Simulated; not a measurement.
# AlF2HS: rigid torsion scan from a Python script

The task is a rigid torsion scan, for AlF2HS. SMILES: [F][Al]([F])[SH].

Program: the Python package of the program. The levels of theory stand in the script. These are calculated values, not measurements.

## (1) The structure

Bond lengths: F1–Al2 1.813 Å, Al2–F3 1.789 Å, Al2–S4 2.216 Å, S4–H5 1.360 Å. Angles: F1–Al2–F3 118.8°, F1–Al2–S4 122.2°, F3–Al2–S4 119.0°, Al2–S4–H5 95.9°.

No structure file is read: the coordinates are typed or built in the script.

## (2) Script

run_torsion.py

```python
import logging
import sys

import dft as az
from ase import Atoms

logging.basicConfig(stream=sys.stdout, format="[%(levelname)s] %(message)s")
log = logging.getLogger("dft_job")
log.setLevel(logging.INFO)

atoms = Atoms(["F", "Al", "F", "S", "H"], positions=[
    (0.791, 0.1609, 2.0148),
    (0.236, -0.4247, 0.3908),
    (1.0878, -1.8046, -0.3646),
    (-1.4217, 0.5483, -0.711),
    (-0.6432, 1.4464, -1.3714),
])

first = (
    az.Crystal.molecule_from_ase(atoms).calculation()
    .basis(gaussian="def2-SVP")
    .functional("pbe0")
    .relax(force_tolerance=0.02, max_steps=80)
)
atoms.positions = first.run(threads=1).report["positions_ang"]

start = atoms.get_dihedral(0, 1, 3, 4)
energies = {}
for turn in range(0, 360, 40):
    turned = atoms.copy()
    turned.set_dihedral(0, 1, 3, 4, start + turn, indices=[3, 4])
    base = (
        az.Crystal.molecule_from_ase(turned).calculation()
        .basis(gaussian="def2-SVP")
        .correlation("mp2")
    )
    energies[round((start + turn) % 360)] = base.run(threads=1).report["free_energy_ev"]
floor = min(energies.values())
log.info("dihedral F0-Al1-S3-H4 (deg)   E - E(min) (kcal/mol)")
for angle, e in sorted(energies.items()):
    log.info(f"{angle:8d} {23.060548 * (e - floor):14.3f}  " + "#" * int(30 * (e - floor) / max(max(energies.values()) - floor, 1e-9)))
```

## (3) What the engine is handed

The package turns the script's settings into the engine's input (first run):

```yaml
crystal:
  periodic: [false, false, false]
  atoms:
    - { symbol: F, position_ang: [0.791, 0.1609, 2.0148] }
    - { symbol: Al, position_ang: [0.236, -0.4247, 0.3908] }
    - { symbol: F, position_ang: [1.0878, -1.8046, -0.3646] }
    - { symbol: S, position_ang: [-1.4217, 0.5483, -0.711] }
    - { symbol: H, position_ang: [-0.6432, 1.4464, -1.3714] }
basis:
  gaussian:
    orbitals: def2-SVP
hamiltonian:
  xc: pbe0
relax:
  f_tol: 0.02
  max_steps: 80
```

## (4) Running it

The run is started by

```sh
$ python run_torsion.py
```

What it wrote:

```text
[INFO] dihedral F0-Al1-S3-H4 (deg)   E - E(min) (kcal/mol)
[INFO]       40          2.068  ############
[INFO]       80          4.854  #############################
[INFO]      120          3.762  #######################
[INFO]      160          0.595  ###
[INFO]      200          0.589  ###
[INFO]      240          3.753  #######################
[INFO]      280          4.856  ##############################
[INFO]      320          2.076  ############
[INFO]      360          0.000
```

It took 34 s on 1 thread of Arm Neoverse V2, shared host; peak memory 0.21 GiB.

## (5) The relaxation of run 0, step by step

Relaxation path:

```
step  energy from step 1 (eV)  largest force component (eV/Å)
   1                   0.0000                          3.1576
   2                  -0.4213                          1.9095
   3                  -0.5164                          1.3209
   4                  -0.6032                          0.2561
   5                  -0.6106                          0.1420
   6                  -0.6170                          0.1878
   7                  -0.6286                          0.1186
   8                  -0.6030                          1.4682
   9                  -0.6478                          0.1899
  10                  -0.6730                          0.2433
  11                  -0.6931                          0.8198
  12                  -0.7787                          0.3082
  13                  -0.8057                          0.1638
  14                  -0.8069                          0.0287
  15                  -0.8070                          0.0119
```

Step 1 is the start. Step 8 was tried and not accepted.

Before: Bond lengths: F1–Al2 1.813 Å, Al2–F3 1.789 Å, Al2–S4 2.216 Å, S4–H5 1.360 Å. Angles: F1–Al2–F3 118.8°, F1–Al2–S4 122.2°, F3–Al2–S4 119.0°, Al2–S4–H5 95.9°.

After: Bond lengths: F1–Al2 1.653 Å, Al2–F3 1.651 Å, Al2–S4 2.156 Å, S4–H5 1.353 Å. Angles: F1–Al2–F3 119.0°, F1–Al2–S4 120.6°, F3–Al2–S4 120.4°, Al2–S4–H5 91.8°.

Run 0 is this relaxation; the runs after it count from 1.

## (6) The engine's runs

One row for each of the 9 runs:

| run | turn (°) | energy from run 1 (eV) | iterations in all | CPU time (s) |
| --- | --- | --- | --- | --- |
| 1 | 0 | 0.0000 | 14 | 0.42 |
| 2 | 40 | 0.0897 | 14 | 0.42 |
| 3 | 80 | 0.2105 | 14 | 0.42 |
| 4 | 120 | 0.1631 | 14 | 0.42 |
| 5 | 160 | 0.0258 | 14 | 0.42 |
| 6 | 200 | 0.0255 | 14 | 0.42 |
| 7 | 240 | 0.1627 | 14 | 0.42 |
| 8 | 280 | 0.2106 | 14 | 0.42 |
| 9 | 320 | 0.0900 | 14 | 0.42 |

## (7) Outcome

```
              quantity     value
         runs compared         9
       range of energy  0.211 eV
lowest point, turn (°)         0
```

**Reading.** The lowest point lies at a turn of 0°, the highest 0.211 eV (20.3 kJ/mol) above it at 280°. The grid can miss the true lowest and highest points, and the rest of the molecule is held rigid. Run 0: The relaxation took 13 moves; the largest shift is 0.919 Å, of atom 5 (H). So large a move can change the bonding: the results belong to the relaxed structure. The scan is rigid and the energies are electronic, in a modest basis. With rigid groups the curve can differ much from the relaxed path, the start wasn't checked as a minimum of this torsion, and equivalent turns needn't return to the same energy. The start is relaxed with a density functional and scanned with the wavefunction method, so it isn't exactly that method's minimum.
